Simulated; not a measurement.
**Zr3AlN: a trial structure relaxed**

The task: take a trial cell of Zr3AlN to zero force and stress.

Computed with an electronic-structure code (DFT PBE, scalar-relativistic, plane waves, PAW, unless a step's input says otherwise).

**1. The starting structure**

It takes space group R-3m (No. 166, trigonal). The conventional cell has a = 6.163 Å, b = 6.163 Å, c = 7.499 Å, α = 90.00°, β = 90.00°, γ = 120.00°. Around Zr (site symmetry 2/m) lie 2 N at 2.17 Å. Around Al (site symmetry -3m) lie 12 Zr at 3.07 to 3.08 Å. N (site symmetry -3m) has 6 Zr at 2.17 Å as nearest neighbours.

Structure file:

```
Zr Al N
1.0
     3.08149    1.77910    2.49974
    -3.08149    1.77910    2.49974
     0.00000   -3.55819    2.49974
Zr Al N
3 1 1
Cartesian
  0.0000 -1.7791 1.2499
  1.5407 0.8895 1.2499
  -1.5407 0.8895 1.2499
  0.0000 0.0000 3.7496
  0.0000 0.0000 0.0000
```

The cell is invented: random cell by space group and Wyckoff sites (R-3m, No. 166). Its size is a rough estimate.

**2. Probe: one point on a coarse mesh**

File input.yaml:

```yaml
crystal:
  lattice:
    - [3.08148505, 1.77909622, 2.49974325]
    - [-3.08148505, 1.77909622, 2.49974325]
    - [0.0, -3.55819244, 2.49974325]
  atoms:
    - { symbol: Zr, position: [0.0, 0.0, 0.5] }
    - { symbol: Zr, position: [0.5, 0.0, 0.0] }
    - { symbol: Zr, position: [0.0, 0.5, 0.0] }
    - { symbol: Al, position: [0.5, 0.5, 0.5] }
    - { symbol: "N", position: [0.0, 0.0, 0.0] }
basis:
  ecutwfc: 420
kpoints:
  mp_grid: { grid: [6, 6, 6] }
hamiltonian:
  xc: pbe
scf:
  occupations: { method: gaussian, width: 0.1 }
  lower_state_search: "off"
output:
  forces: true
  stress: true
  eigenvalues: true
```

Launch:

```bash
dft run input.yaml --threads 1 --pin off --max-ram 2560MiB --backend cpu --events-out ev --progress --plain --runs-dir out
```

The log of the run, cut to the lines that bear on the results:

```text
Warning: RAYON_NUM_THREADS=1 ignored (pool sized by the plan → 1); use --threads N
[...]
Pseudopotentials: kind: paw
Pseudopotential: Zr, paw, valence charge 12, recommended cutoff 420 eV (normal), Zr.paw
Pseudopotential: Al, paw, valence charge 3, recommended cutoff 420 eV (normal), Al.paw
Pseudopotential: N, paw, valence charge 5, recommended cutoff 420 eV (normal), N.paw
Functional definition: PBE
[...]
Crystal: 5 atoms, lattice volume = 82.225 Å³
Basis set: ecut = 420 eV, 1587 PW (Γ), exchange–correlation on 60×60×60 points (8 copies of the dense FFT grid, shifted against one another)
Bands: 27, of which v1, the nominal top of the filled ones, is band 22 counted from 1 (21 counted from 0)
Symmetry: 12 space group operations
Space group: R-3m (ITA 166), of the structure as read, at distance tolerance 4.3e-5 Å
k-points: 32 of 216
[...]
SCF iter   1: F=—  HF=-13477.173465 eV  |F-HF|=—  |Δ(HF+E_count)|=         —  Δρ=5.93e-3  dr2=6.07e-2  ethr=1.77e-3  ⟨swp⟩=5.2  Hψ=3734  notcnv=0
[...]
SCF iter   7: F=-13477.158557 eV  HF=-13477.158557 eV  |F-HF|=2.16e-9  |Δ(HF+E_count)|=   3.44e-8  Δρ=2.33e-6  dr2=5.50e-9  ethr=2.27e-10  ⟨swp⟩=5.3  Hψ=3070  notcnv=0
[...]
SCF converged after 7 iterations
Free energy (F): -13477.158557 eV
[...]
E sigma→0 (E₀):  -13477.148748 eV
Entropy (-TS):   -0.019619 eV (-3.924 meV/atom)
Fermi energy:    14.860239 eV
[...]
--- Forces (eV/Å), atoms counted from 1 ---
  atom   1  Zr     0.00000000     0.00000000    -0.00000000
  atom   2  Zr     0.00000000     0.00000000    -0.00000000
  atom   3  Zr     0.00000000     0.00000000     0.00000000
  atom   4  Al     0.00000000     0.00000000     0.00000000
  atom   5  N     -0.00000000     0.00000000     0.00000000
[...]
--- Stress (GPa, compression-positive) ---
       13.053357       0.000000      -0.000000
        0.000000      13.053357       0.000000
        0.000000       0.000000      13.301602
  P = ⅓ Tr σ = 13.1361 GPa (131.361 kbar)
--- Band table (eV; the first three rows and the last of 32) ---
  k-point 0: bands = ["-34.1160", "-33.8623", "-33.8623", "-12.7116", "-12.7116", "-12.6957", "-11.9854", "-11.9713", "-11.9713", "-11.7012", "-11.7012", "-11.6839", "-1.5907", "7.2809", "11.5830", "11.5988", "11.5988", "12.2252", "12.2252", "12.3353", "12.3353", "12.3534", "15.7940", [...]
[...]
```

Wall time 3.3 s (1 thread of Intel Xeon Platinum 8488C (Sapphire Rapids), shared host); peak memory 0.43 GiB.

The probe gives pressure 13.1 GPa, largest force 0.00 eV/Å, gap on this mesh none (metal). A cheap, loose relaxation comes first.

**3. Rough relaxation on the coarse mesh**

input.yaml: that of step 2 with these lines changed.

```diff
@@ -24 +24,6 @@
   eigenvalues: true
+relax:
+  adjacent_minimum: "off"
+  f_tol: 0.04
+  max_steps: 70
+  cell: { stress_tol: 0.4 }
```

Launch:

```bash
dft run input.yaml --threads 1 --pin off --max-ram 2560MiB --backend cpu --events-out ev --progress --plain --runs-dir out
```

The log of the run:

```text
Warning: RAYON_NUM_THREADS=1 ignored (pool sized by the plan → 1); use --threads N
Engine: dft, x86_64-unknown-linux-gnu
[... 5 set-up lines as earlier in the session ...]
  parameter kappa = 0.804
  parameter beta = 0.06672455060314922
  exchange = pbe_x(kappa = kappa, mu = beta*pi^2/3)
  correlation = pbe_c(beta = beta)
Crystal: 5 atoms, lattice volume = 82.225 Å³
Basis set: ecut = 420 eV, 1587 PW (Γ), exchange–correlation on 60×60×60 points (8 copies of the dense FFT grid, shifted against one another)
Bands: 27, of which v1, the nominal top of the filled ones, is band 22 counted from 1 (21 counted from 0)
[... 2 set-up lines as earlier in the session ...]
k-points: 32 of 216
Non-local potential: Zr, projectors of the file, l = 0: 3, l = 1: 2, l = 2: 2, l = 3: 2
Non-local potential: Al, projectors of the file, l = 0: 2, l = 1: 2, l = 2: 1
Non-local potential: N, projectors of the file, l = 0: 2, l = 1: 2, l = 2: 1
PAW form: soft (Blöchl's): semilocal exchange-correlation on the pseudo side does not see the compensation charge
PAW one-centre angular grid: Zr, 590 points (default); XC on 64 Gauss nodes
PAW one-centre angular grid: Al, 110 points (default); XC on 64 Gauss nodes
PAW one-centre angular grid: N, 110 points (default); XC on 64 Gauss nodes
Initial density: superposition of atomic densities (neutral atoms: chi_scale 0, normalization atom), corrected by the library's trained network
Initial wavefunctions: pseudopotential atomic-orbital guess
Functional: x = pbe(κ = 0.804, μ = 0.2195149727645171), c = pbe(β = 0.06672455060314922)
SCF iter   1: F=—  HF=-13477.173465 eV  |F-HF|=—  |Δ(HF+E_count)|=         —  Δρ=5.93e-3  dr2=6.07e-2  ethr=1.77e-3  ⟨swp⟩=5.2  Hψ=3734  notcnv=0
preconditioner: auto → Kerker (q_TF=auto, 2.458 Å⁻¹)  [metal: Δε(μ)=0.031 eV  Ē_g=5.921 eV  σ=0.100 eV  W_gap=0.17  n_scr=18 (ndim 8)  ℏωp=18.3 eV  f_vac=0.000  D(μ)=3.81/eV (n_scr^D=32)]
SCF iter   2: F=—  HF=-13477.161805 eV  |F-HF|=—  |Δ(HF+E_count)|=   1.17e-2  Δρ=2.35e-3  dr2=1.25e-2  ethr=1.38e-4  ⟨swp⟩=2.0  Hψ=1215  notcnv=0
SCF iter   3: F=—  HF=-13477.158972 eV  |F-HF|=—  |Δ(HF+E_count)|=   2.83e-3  Δρ=1.03e-3  dr2=2.85e-3  ethr=2.84e-5  ⟨swp⟩=2.0  Hψ=1055  notcnv=0
SCF iter   4: F=—  HF=-13477.158200 eV  |F-HF|=—  |Δ(HF+E_count)|=   7.72e-4  Δρ=3.26e-4  dr2=8.35e-5  ethr=6.48e-6  ⟨swp⟩=2.0  Hψ=1154  notcnv=0
SCF iter   5: F=—  HF=-13477.158557 eV  |F-HF|=—  |Δ(HF+E_count)|=   3.57e-4  Δρ=5.80e-5  dr2=2.49e-6  ethr=1.90e-7  ⟨swp⟩=2.6  Hψ=1628  notcnv=0
SCF iter   6: F=—  HF=-13477.158557 eV  |F-HF|=—  |Δ(HF+E_count)|=   4.18e-8  Δρ=1.40e-5  dr2=1.90e-7  ethr=5.65e-9  ⟨swp⟩=2.0  Hψ=1233  notcnv=0
SCF iter   7: F=-13477.158557 eV  HF=-13477.158557 eV  |F-HF|=2.17e-9  |Δ(HF+E_count)|=   3.43e-8  Δρ=2.33e-6  dr2=5.51e-9  ethr=2.27e-10  ⟨swp⟩=5.3  Hψ=3070  notcnv=0
SCF 1 converged in 7 iterations: F = -13477.158557 eV  dr2 = 5.51e-9
relax step   1: F+E_penalty+E_count = -13477.15855732 eV  Δ(F+E_penalty+E_count) = +0.000e0 eV  max|allowed force component| = 1.851e-29 eV/Å  Δτ_max = 0.0000 Å  P = +13.136 GPa  Ω = 82.225 Å³  (7 SCF iters, dr2 threshold 1.00e-7 eV, accepted)
Crystal: 5 atoms, lattice volume = 94.382 Å³
Basis set: ecut = 420 eV, 1839 PW (Γ), exchange–correlation on 60×60×60 points (8 copies of the dense FFT grid, shifted against one another)
Initial density: handed on by an earlier stage of this run
Initial wavefunctions: those handed on with the density
iter 1 solved again at ethr=6.56e-4 eV; its pass at ethr=3.10e-3 eV (dr2=2.89e-1 eV) is discarded
SCF iter   1: F=—  HF=-13477.319185 eV  |F-HF|=—  |Δ(HF+E_count)|=         —  Δρ=1.49e-2  dr2=2.91e-1  ethr=6.56e-4  ⟨swp⟩=1.0  Hψ=4744  notcnv=0
preconditioner: auto → Kerker (q_TF=auto, 2.402 Å⁻¹)  [metal: Δε(μ)=0.033 eV  Ē_g=5.324 eV  σ=0.100 eV  W_gap=0.18  n_scr=26 (ndim 8)  ℏωp=17.1 eV  f_vac=0.000  D(μ)=4.12/eV (n_scr^D=32)]
SCF iter   2: F=—  HF=-13477.263475 eV  |F-HF|=—  |Δ(HF+E_count)|=   5.57e-2  Δρ=2.97e-3  dr2=1.09e-2  ethr=6.56e-4  ⟨swp⟩=2.0  Hψ=1252  notcnv=0
SCF iter   3: F=—  HF=-13477.261415 eV  |F-HF|=—  |Δ(HF+E_count)|=   2.06e-3  Δρ=1.45e-3  dr2=4.86e-3  ethr=2.48e-5  ⟨swp⟩=1.9  Hψ=1169  notcnv=0
SCF iter   4: F=—  HF=-13477.260037 eV  |F-HF|=—  |Δ(HF+E_count)|=   1.38e-3  Δρ=4.49e-4  dr2=5.05e-4  ethr=1.10e-5  ⟨swp⟩=2.0  Hψ=1099  notcnv=0
SCF iter   5: F=—  HF=-13477.259881 eV  |F-HF|=—  |Δ(HF+E_count)|=   1.56e-4  Δρ=7.87e-5  dr2=1.45e-5  ethr=1.15e-6  ⟨swp⟩=2.0  Hψ=1127  notcnv=0
SCF iter   6: F=—  HF=-13477.260301 eV  |F-HF|=—  |Δ(HF+E_count)|=   4.21e-4  Δρ=1.56e-5  dr2=1.66e-7  ethr=1.14e-9  ⟨swp⟩=4.4  Hψ=4460  notcnv=0
SCF iter   7: F=-13477.260301 eV  HF=-13477.260301 eV  |F-HF|=4.56e-9  |Δ(HF+E_count)|=   1.27e-8  Δρ=2.17e-6  dr2=7.92e-9  ethr=3.77e-10  ⟨swp⟩=2.0  Hψ=2739  notcnv=0
SCF 2 converged in 7 iterations: F = -13477.260301 eV  dr2 = 7.92e-9
relax step   2: F+E_penalty+E_count = -13477.26030120 eV  Δ(F+E_penalty+E_count) = -1.017e-1 eV  max|allowed force component| = 3.576e-30 eV/Å  Δτ_max = 0.0000 Å  P = -7.851 GPa  Ω = 94.382 Å³  energy of the carried Pulay correction = -9.380e-3 eV  (7 SCF iters, dr2 threshold 5.00e-7 eV, accepted)
Crystal: 5 atoms, lattice volume = 89.437 Å³
Basis set: ecut = 420 eV, 1743 PW (Γ), exchange–correlation on 60×60×60 points (8 copies of the dense FFT grid, shifted against one another)
iter 1 solved again at ethr=6.13e-5 eV; its pass at ethr=3.10e-3 eV (dr2=2.70e-2 eV) is discarded
SCF iter   1: F=—  HF=-13477.410774 eV  |F-HF|=—  |Δ(HF+E_count)|=         —  Δρ=4.83e-3  dr2=2.77e-2  ethr=6.13e-5  ⟨swp⟩=1.0  Hψ=4656  notcnv=0
preconditioner: auto → Kerker (q_TF=auto, 2.424 Å⁻¹)  [metal: Δε(μ)=0.013 eV  Ē_g=5.644 eV  σ=0.100 eV  W_gap=0.08  n_scr=18 (ndim 8)  ℏωp=17.6 eV  f_vac=0.000  D(μ)=3.79/eV (n_scr^D=26)]
SCF iter   2: F=—  HF=-13477.405100 eV  |F-HF|=—  |Δ(HF+E_count)|=   5.67e-3  Δρ=8.63e-4  dr2=1.01e-3  ethr=6.13e-5  ⟨swp⟩=2.0  Hψ=1091  notcnv=0
SCF iter   3: F=—  HF=-13477.404919 eV  |F-HF|=—  |Δ(HF+E_count)|=   1.81e-4  Δρ=4.81e-4  dr2=4.81e-4  ethr=2.29e-6  ⟨swp⟩=1.1  Hψ=876  notcnv=0
SCF iter   4: F=—  HF=-13477.405217 eV  |F-HF|=—  |Δ(HF+E_count)|=   2.99e-4  Δρ=8.47e-5  dr2=1.26e-5  ethr=1.09e-6  ⟨swp⟩=2.0  Hψ=1134  notcnv=0
SCF iter   5: F=-13477.405213 eV  HF=-13477.405213 eV  |F-HF|=1.55e-7  |Δ(HF+E_count)|=   3.92e-6  Δρ=1.60e-5  dr2=2.86e-7  ethr=1.14e-9  ⟨swp⟩=4.3  Hψ=4162  notcnv=0
SCF 3 converged in 5 iterations: F = -13477.405213 eV  dr2 = 2.86e-7
relax step   3: F+E_penalty+E_count = -13477.40521322 eV  Δ(F+E_penalty+E_count) = -1.449e-1 eV  max|allowed force component| = 3.234e-29 eV/Å  Δτ_max = 0.0000 Å  P = -0.984 GPa  Ω = 89.437 Å³  energy of the carried Pulay correction = -5.723e-3 eV  (5 SCF iters, dr2 threshold 5.00e-7 eV, accepted)
Crystal: 5 atoms, lattice volume = 88.770 Å³
iter 1 solved again at ethr=1.71e-6 eV; its pass at ethr=3.10e-3 eV (dr2=7.52e-4 eV) is discarded
SCF iter   1: F=—  HF=-13477.407315 eV  |F-HF|=—  |Δ(HF+E_count)|=         —  Δρ=7.55e-4  dr2=6.77e-4  ethr=1.71e-6  ⟨swp⟩=2.2  Hψ=4307  notcnv=0
preconditioner: auto → Kerker (q_TF=auto, 2.427 Å⁻¹)  [metal: Δε(μ)=0.010 eV  Ē_g=5.637 eV  σ=0.100 eV  W_gap=0.06  n_scr=18 (ndim 8)  ℏωp=17.6 eV  f_vac=0.000  D(μ)=3.87/eV (n_scr^D=26)]
SCF iter   2: F=—  HF=-13477.407179 eV  |F-HF|=—  |Δ(HF+E_count)|=   1.36e-4  Δρ=1.71e-4  dr2=3.64e-5  ethr=1.54e-6  ⟨swp⟩=2.0  Hψ=1083  notcnv=0
SCF iter   3: F=—  HF=-13477.407618 eV  |F-HF|=—  |Δ(HF+E_count)|=   4.39e-4  Δρ=9.85e-5  dr2=1.69e-5  ethr=8.28e-8  ⟨swp⟩=2.1  Hψ=1053  notcnv=0
SCF iter   4: F=-13477.407613 eV  HF=-13477.407613 eV  |F-HF|=5.83e-8  |Δ(HF+E_count)|=   5.06e-6  Δρ=1.99e-5  dr2=2.06e-7  ethr=1.14e-9  ⟨swp⟩=3.3  Hψ=3650  notcnv=0
SCF 4 converged in 4 iterations: F = -13477.407613 eV  dr2 = 2.06e-7
relax step   4: F+E_penalty+E_count = -13477.40761264 eV  Δ(F+E_penalty+E_count) = -2.399e-3 eV  max|allowed force component| = 6.700e-29 eV/Å  Δτ_max = 0.0000 Å  P = +0.097 GPa  Ω = 88.770 Å³  energy of the carried Pulay correction = -5.214e-3 eV  (4 SCF iters, dr2 threshold 5.00e-7 eV, accepted)
Initial wavefunctions: pseudopotential atomic-orbital guess (no wavefunctions were taken with the density)
iter 1 solved again at ethr=1.92e-8 eV; its pass at ethr=3.10e-3 eV (dr2=8.44e-6 eV) is discarded
SCF iter   1: F=—  HF=-13477.414404 eV  |F-HF|=—  |Δ(HF+E_count)|=         —  Δρ=2.43e-4  dr2=8.31e-6  ethr=1.92e-8  ⟨swp⟩=3.1  Hψ=6395  notcnv=0
preconditioner: auto → Kerker (q_TF=auto, 2.427 Å⁻¹)  [metal: Δε(μ)=0.010 eV  Ē_g=5.632 eV  σ=0.100 eV  W_gap=0.06  n_scr=18 (ndim 8)  ℏωp=17.6 eV  f_vac=0.000  D(μ)=3.88/eV (n_scr^D=26)]
SCF iter   2: F=—  HF=-13477.414881 eV  |F-HF|=—  |Δ(HF+E_count)|=   4.77e-4  Δρ=1.25e-4  dr2=1.88e-6  ethr=1.89e-8  ⟨swp⟩=2.0  Hψ=1436  notcnv=0
SCF iter   3: F=—  HF=-13477.414887 eV  |F-HF|=—  |Δ(HF+E_count)|=   6.07e-6  Δρ=3.51e-5  dr2=1.45e-7  ethr=4.26e-9  ⟨swp⟩=2.0  Hψ=1031  notcnv=0
SCF iter   4: F=-13477.414887 eV  HF=-13477.414887 eV  |F-HF|=4.35e-10  |Δ(HF+E_count)|=   4.42e-7  Δρ=2.26e-6  dr2=2.10e-9  ethr=7.27e-12  ⟨swp⟩=3.3  Hψ=3689  notcnv=0
SCF 5 converged in 4 iterations: F = -13477.414887 eV  dr2 = 2.10e-9
relax step   5: F+E_penalty+E_count = -13477.41488736 eV  Δ(F+E_penalty+E_count) = -7.275e-3 eV  max|allowed force component| = 6.745e-29 eV/Å  Δτ_max = 0.0000 Å  P = +0.202 GPa  Ω = 88.770 Å³  stress off target by 2.43e-1 GPa  SCF on the basis re-selected at this cell (its energy is not comparable with the rows above)  (4 SCF iters)
basis re-selected at this cell: Δ(F+E_penalty+E_count) = -7.275e-3 eV, ΔP = +0.106 GPa vs the last step (what re-selecting the basis moved, of the pressure what is left beyond the Pulay correction that the steps carried, after the strain that the cell walked since its last selection, with what the two solves' SCF thresholds leave and, on support functions, any second-order correction that the steps lacked; it is no measure of the basis error at this ecutwfc). This SCF's stress stands 2.43e-1 GPa from its target on what of the cell is left free (relax.cell.stress_tol is 4.00e-1 GPa) and its largest allowed force component is 6.75e-29 eV/Å (relax.f_tol is 4.00e-2 eV/Å): within both
SCF converged after 4 iterations
Free energy (F): -13477.414887 eV
Harris-Foulkes:  -13477.414887 eV  (|F-HF|=4.35e-10)
Internal energy: -13477.395481 eV  (E = F + TS)
E sigma→0 (E₀):  -13477.405184 eV
Entropy (-TS):   -0.019406 eV (-3.881 meV/atom)
Fermi energy:    13.631758 eV
--- Per-component energies (eV) ---
  E_band       = -273.786850
  E_kinetic    = 1157.880048
  E_local      = -2503.040857  (includes V_loc(G=0)·N_el)
  E_nonlocal   = 294.295217
  E_hartree    = 860.913628
  E_xc         = -587.096485
  E_vxc        = -681.350727  (∫ρ·V_xc dr)
  E_paw        = -9456.400592  (= ΣΔE_a)
  E_vpaw       = -263.398175  (= ΣTr[D̂ρ^β])
  E_aug_tail   = 0.000166  (compensation charges beyond the density's cutoff)
  E_ewald      = -3243.946606
  E_smearing   = -0.019406  (= −TS)
  E_closure    = 0.000000  (closes the sum)
  Σ components = -13477.414887   (vs F -13477.414887, Δ=0.00e0)
--- Forces (eV/Å), atoms counted from 1 ---
  atom   1  Zr     0.00000000    -0.00000000    -0.00000000
  atom   2  Zr    -0.00000000     0.00000000    -0.00000000
  atom   3  Zr     0.00000000     0.00000000     0.00000000
  atom   4  Al     0.00000000    -0.00000000    -0.00000000
  atom   5  N      0.00000000     0.00000000     0.00000000
  max |Σ_I F_I| component: 1.02e-28 eV/Å
--- Stress (GPa, compression-positive) ---
        0.182206      -0.000000       0.000000
       -0.000000       0.182206      -0.000000
        0.000000      -0.000000       0.242947
  P = ⅓ Tr σ = 0.2025 GPa (2.025 kbar)
--- Band table (eV; the first three rows and the last of 32) ---
  k-point 0: bands = ["-35.4963", "-35.3126", "-35.3126", "-13.9422", "-13.9422", "-13.9391", "-13.3955", "-13.3926", "-13.3926", "-13.1527", "-13.1527", "-13.1488", "-2.4058", "6.3587", "10.3333", "10.3366", "10.3366", "11.2228", "11.2228", "11.3717", "11.3717", "11.3761", "14.4842", "14.4842", "14.4866", "15.3452", "15.3452"]
  k-point 1: bands = ["-35.4855", "-35.3234", "-35.3125", "-13.9135", "-13.9116", "-13.9042", "-13.4053", "-13.4034", "-13.3978", "-13.2222", "-13.1738", "-13.1708", "-2.2252", "6.5804", "9.6251", "10.1145", "10.1164", "11.0011", "11.4803", "11.5062", "11.5646", "11.5674", "14.0366", "14.2895", "14.2966", "15.0725", "16.0345"]
  k-point 2: bands = ["-35.4576", "-35.3513", "-35.3122", "-13.8453", "-13.8430", "-13.7958", "-13.4393", "-13.4386", "-13.4069", "-13.3972", "-13.2135", "-13.2099", "-1.8362", "7.1253", "8.5262", "9.8355", "9.8374", "10.1181", "11.6652", "11.6688", "11.7396", "12.2438", "13.9865", "14.5020", "14.6590", "14.6684", "16.5552"]
  k-point 31: bands = ["-35.3726", "-35.3726", "-35.3715", "-14.5500", "-13.8044", "-13.8044", "-13.8032", "-13.1506", "-13.1506", "-13.1452", "-13.1444", "-13.1444", "-0.1359", "6.9681", "6.9681", "6.9717", "7.7433", "12.3291", "12.3291", "12.3367", "13.0198", "13.0198", "13.0347", "13.9217", "13.9371", "13.9371", "16.1492"]
--- Relaxed structure (4 steps of the walk, 4 accepted, 1 SCFs on fresh bases) ---
  F+E_penalty+E_count = -13477.41488736 eV   max|allowed force component| = 6.745e-29 eV/Å   (the final SCF, on the basis selected at the relaxed cell)
  cell:  # Å, volume = 88.7700 Å³
    - [3.156050034239596, 1.8221463368441586, 2.572691469712578]
    - [-3.156050034239596, 1.8221463368441586, 2.572691469712578]
    - [1.2899961597264723e-34, -3.6442926736883168, 2.572691469712578]
  atoms:
    - { symbol: Zr, position: [0.0, 0.0, 0.4999999999999999] }
    - { symbol: Zr, position: [0.49999999999999994, 0.0, 0.0] }
    - { symbol: Zr, position: [0.0, 0.49999999999999994, 0.0] }
    - { symbol: Al, position: [0.4999999999999999, 0.4999999999999999, 0.49999999999999994] }
    - { symbol: N, position: [-2.574972612138111e-34, -4.916446142309069e-34, -3.75726766972131e-34] }
```

Wall time 16 s (1 thread of Intel Xeon Platinum 8488C (Sapphire Rapids), shared host); peak memory 0.45 GiB.

Relaxation path:

| step | energy from step 1 (eV/cell) | largest force component (eV/Å) | pressure (GPa) | volume (Å³) |
| --- | --- | --- | --- | --- |
| 1 | 0.0000 | 0.0000 | 13.14 | 82.23 |
| 2 | -0.1017 | 0.0000 | -7.85 | 94.38 |
| 3 | -0.2467 | 0.0000 | -0.98 | 89.44 |
| 4 | -0.2491 | 0.0000 | 0.10 | 88.77 |
| 5 | -0.2563 | 0.0000 | 0.20 | 88.77 |

Step 1 is the start. Step 5 repeats the geometry before it on a plane-wave basis chosen anew for that cell, so its energy need not be comparable with the rows above.

Lengths and angles in the start's conventional setting:

|  | before | after | change |
| --- | --- | --- | --- |
| a (Å) | 6.163 | 6.312 | +2.4 % |
| b (Å) | 6.163 | 6.312 | +2.4 % |
| c (Å) | 7.499 | 7.718 | +2.9 % |
| volume (Å³/atom) | 16.45 | 17.75 | +8.0 % |
| shortest distance (Å) | 2.174 | 2.230 | +2.6 % |
| space group (0.01 Å) | R-3m | Pm-3m | changed |

Forces and stress were held to the start's 12 operations: a distortion of lower symmetry was not tested.

**4. Spin check on a coarse mesh**

File input.yaml:

```yaml
crystal:
  lattice:
    - [4.4608979466, 0.0, 0.0]
    - [0.0, 4.4608979466, 0.0]
    - [0.0, 0.0, 4.4608979466]
  atoms:
    - { symbol: Zr, position: [0.0, 0.5, 0.0], spin: 1.0 }
    - { symbol: Zr, position: [0.0, 0.0, 0.5], spin: 1.0 }
    - { symbol: Zr, position: [0.5, 0.0, 0.0], spin: 1.0 }
    - { symbol: Al, position: [0.5, 0.5, 0.5] }
    - { symbol: "N", position: [0.0, 0.0, 0.0] }
basis:
  ecutwfc: 420
kpoints:
  mp_grid: { grid: [4, 4, 4] }
hamiltonian:
  xc: pbe
scf:
  occupations: { method: gaussian, width: 0.1 }
  lower_state_search: "off"
output:
  forces: true
  stress: true
  eigenvalues: true
  populations: true
magnetization:
  spin_polarized: true
```

Launch:

```bash
dft run input.yaml --threads 1 --pin off --max-ram 2560MiB --backend cpu --events-out ev --progress --plain --runs-dir out
```

The log of the run, cut to the lines that bear on the results:

```text
[...]
SCF converged after 15 iterations
Magnetization: 0.0000 μB (22.0000 up, 22.0000 down)
Absolute magnetization: 0.0000 μB (∫|ρ↑−ρ↓|, with the PAW one-centre terms)
Spin contamination: 0.0000 ħ² per cell (⟨S²⟩ above its minimum at these occupations)
Per-site moments (μB) at R_I (Å): [(3.745817765976228e-6, 0.9200602014862501), (3.745817766017171e-6, 0.9200602014862501), (3.745817765991266e-6, 0.9200602014862501), (9.433035320083432e-7, 1.3011616151415772), (3.6986684941119666e-7, 0.9200602014862501)]
Free energy (F): -13477.380468 eV
[...]
E sigma→0 (E₀):  -13477.366566 eV
Entropy (-TS):   -0.027805 eV (-5.561 meV/atom)
Fermi energy:    13.681506 eV
[...]
--- Forces (eV/Å), atoms counted from 1 ---
  atom   1  Zr     0.00000000    -0.00000000    -0.00000000
  atom   2  Zr     0.00000000    -0.00000000    -0.00000000
  atom   3  Zr     0.00000000    -0.00000000     0.00000000
  atom   4  Al     0.00000000    -0.00000000    -0.00000000
  atom   5  N      0.00000000     0.00000000     0.00000000
[...]
--- Stress (GPa, compression-positive) ---
        0.284748       0.000000       0.000000
        0.000000       0.284748       0.000000
        0.000000       0.000000       0.284748
  P = ⅓ Tr σ = 0.2847 GPa (2.847 kbar)
--- Band table (eV; the first three rows and the last of 20) ---
[...]
--- Löwdin populations: 5 sites ---
  site symbol       q [e]    m [muB]
     0     Zr     11.5582     0.0000
     1     Zr     11.5582     0.0000
     2     Zr     11.5582     0.0000
     3     Al      3.4973     0.0000
     4      N      5.6282     0.0000
  spilling = 0.004540 (of n_electrons = 44.000000)
```

It took 4.1 s on 1 thread of Intel Xeon Platinum 8488C (Sapphire Rapids), shared host; peak memory 0.42 GiB.

Per atom:

| atom | Löwdin electrons |
| --- | --- |
| Zr1 | 11.56 |
| Zr2 | 11.56 |
| Zr3 | 11.56 |
| Al4 | 3.50 |
| N5 | 5.63 |

The Löwdin counts miss 0.20 of the 44 electrons, which the atomic orbitals do not span, so they are no charges.

The same cell is solved with trial moments on Zr. The largest site moment that stays is 0.00 μB and the cell's total 0.00 μB. The workflow keeps spin only above 0.25 μB on a site, so the next run goes without spin.

(Part 1 of 2 ends here.)
